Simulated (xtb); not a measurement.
# CH4FGeS (SMILES C[S][GeH][F]): GFN2-xTB

Wanted: the energy of CH4FGeS. 

Program for the calculation: xtb 6.7.1.

5 further runs of the same task are left out: 5 set aside as unsound or not needed.

### 1 Starting point

CH4FGeS has 8 atoms, charge 0, and is taken as a doublet. SMILES: `C[S][GeH][F]`. The shape comes from GFN2-xTB, which is rough for such elements, and wasn't checked as a minimum. This is one conformer, not always the lowest.

Bond lengths: C1–S2 1.820 Å, S2–Ge3 2.309 Å, Ge3–F4 1.802 Å, C1–H5 1.087 Å, C1–H6 1.086 Å, C1–H7 1.086 Å, Ge3–H8 1.643 Å. Angles: C1–S2–Ge3 98.6°, S2–Ge3–F4 99.9°, S2–C1–H5 111.1°, S2–C1–H6 106.3°, S2–C1–H7 109.2°, S2–Ge3–H8 97.8°, F4–Ge3–H8 94.1°, H5–C1–H6 109.8°, H5–C1–H7 110.9°, H6–C1–H7 109.4°.

### 2 The energy at GFN2-xTB

detailed.inp

```
$scc
   broydamp=0.6
$end
```

struc.tmol

```
$coord
     -0.285537617431      2.585296516578     -0.563686405715  c
     -1.664735332228      0.220814497663      1.517846920561  s
      1.437987094534     -2.828579857862      1.187881841940  ge
     -0.216732689233     -5.495814899204      2.510576745610  f
      0.948302363860      1.713357985414     -1.956093306123  h
     -1.855030752978      3.510279660060     -1.506754228209  h
      0.740073442187      3.960166758550      0.562647056346  h
      0.895673491289     -3.665539558459     -1.752418624410  h
$end
```

Launch:

```sh
$ xtb struc.tmol -u 1 --input detailed.inp --gfn 2 > xtb.out
```

Output:

```text
* xtb version 6.7.1
[...]
          :  # basis functions                  32          :
[...]
          :  # electrons                        25          :
[...]
          :  Hamiltonian                  GFN2-xTB          :
[...]
          :  net charge                          0          :
          :  unpaired electrons                  1          :
[...]
   *** convergence criteria satisfied after 20 iterations ***
[...]
         ::                     SUMMARY                     ::
         :::::::::::::::::::::::::::::::::::::::::::::::::::::
         :: total energy             -14.130530353998 Eh    ::
         :: gradient norm              0.000384153556 Eh/a0 ::
         :: HOMO-LUMO gap              4.485277420073 eV    ::
         ::.................................................::
         :: SCC energy               -14.195673568304 Eh    ::
         :: -> isotropic ES            0.005044424050 Eh    ::
         :: -> anisotropic ES          0.001071399766 Eh    ::
         :: -> anisotropic XC          0.004439680340 Eh    ::
         :: -> dispersion             -0.004659166922 Eh    ::
         :: repulsion energy           0.065143214306 Eh    ::
         :: add. restraining           0.000000000000 Eh    ::
         :: total charge               0.000000000000 e     ::
         :::::::::::::::::::::::::::::::::::::::::::::::::::::
[...]
        13        1.0001           -0.3773557             -10.2684 (HOMO)
        14                         -0.2125247              -5.7831 (LUMO)
[...]
     #   Z          covCN         q      C6AA      α(0)
     1   6 c        3.745    -0.065    21.817     6.663
     2  16 s        1.843    -0.149   147.337    20.430
     3  32 ge       2.453     0.332   218.826    29.239
     4   9 f        0.712    -0.296    12.285     4.139
     5   1 h        0.925     0.061     2.192     2.315
     6   1 h        0.925     0.079     1.988     2.205
     7   1 h        0.925     0.069     2.102     2.267
     8   1 h        0.867    -0.030     3.649     2.992
[...]
     #   Z sym  total        # sym  WBO       # sym  WBO       # sym  WBO
 ---------------------------------------------------------------------------
     1   6 c    3.977 --     2 s    1.010     7 h    0.980     5 h    0.976
                             6 h    0.971
     2  16 s    2.218 --     1 c    1.010     3 ge   0.962     8 h    0.171
     3  32 ge   2.872 --     4 f    1.112     2 s    0.962     8 h    0.744
     4   9 f    1.208 --     3 ge   1.112
     5   1 h    0.996 --     1 c    0.976
     6   1 h    0.994 --     1 c    0.971
     7   1 h    0.995 --     1 c    0.980
     8   1 h    0.960 --     3 ge   0.744     2 s    0.171
 ---------------------------------------------------------------------------
[...]
molecular dipole:
                 x           y           z       tot (Debye)
 q only:        0.743       1.249      -0.686
   full:        0.999       1.370      -0.774       4.737
molecular quadrupole (traceless):
[...]
          | TOTAL ENERGY              -14.130530353998 Eh   |
          | GRADIENT NORM               0.000384153556 Eh/α |
          | HOMO-LUMO GAP               4.485277420073 eV   |
           -------------------------------------------------
[...]
```

Standard error:

```text
normal termination of xtb
```

Run time: 0.078 s. Hardware: 1 thread of Intel Xeon at 2.50GHz (Skylake/Cascade Lake), shared host.

### 3 Summary of results

Level: GFN2-xTB.

| quantity | value |
| --- | --- |
| total energy | -14.13053 Eh |
| dipole moment | 4.74 D |
| HOMO energy (partly filled) | -10.27 eV |
| LUMO energy | -5.78 eV |
| dispersion energy | -12.23 kJ/mol |
| mean polarisability (D4 model) | 70.2 bohr³ |
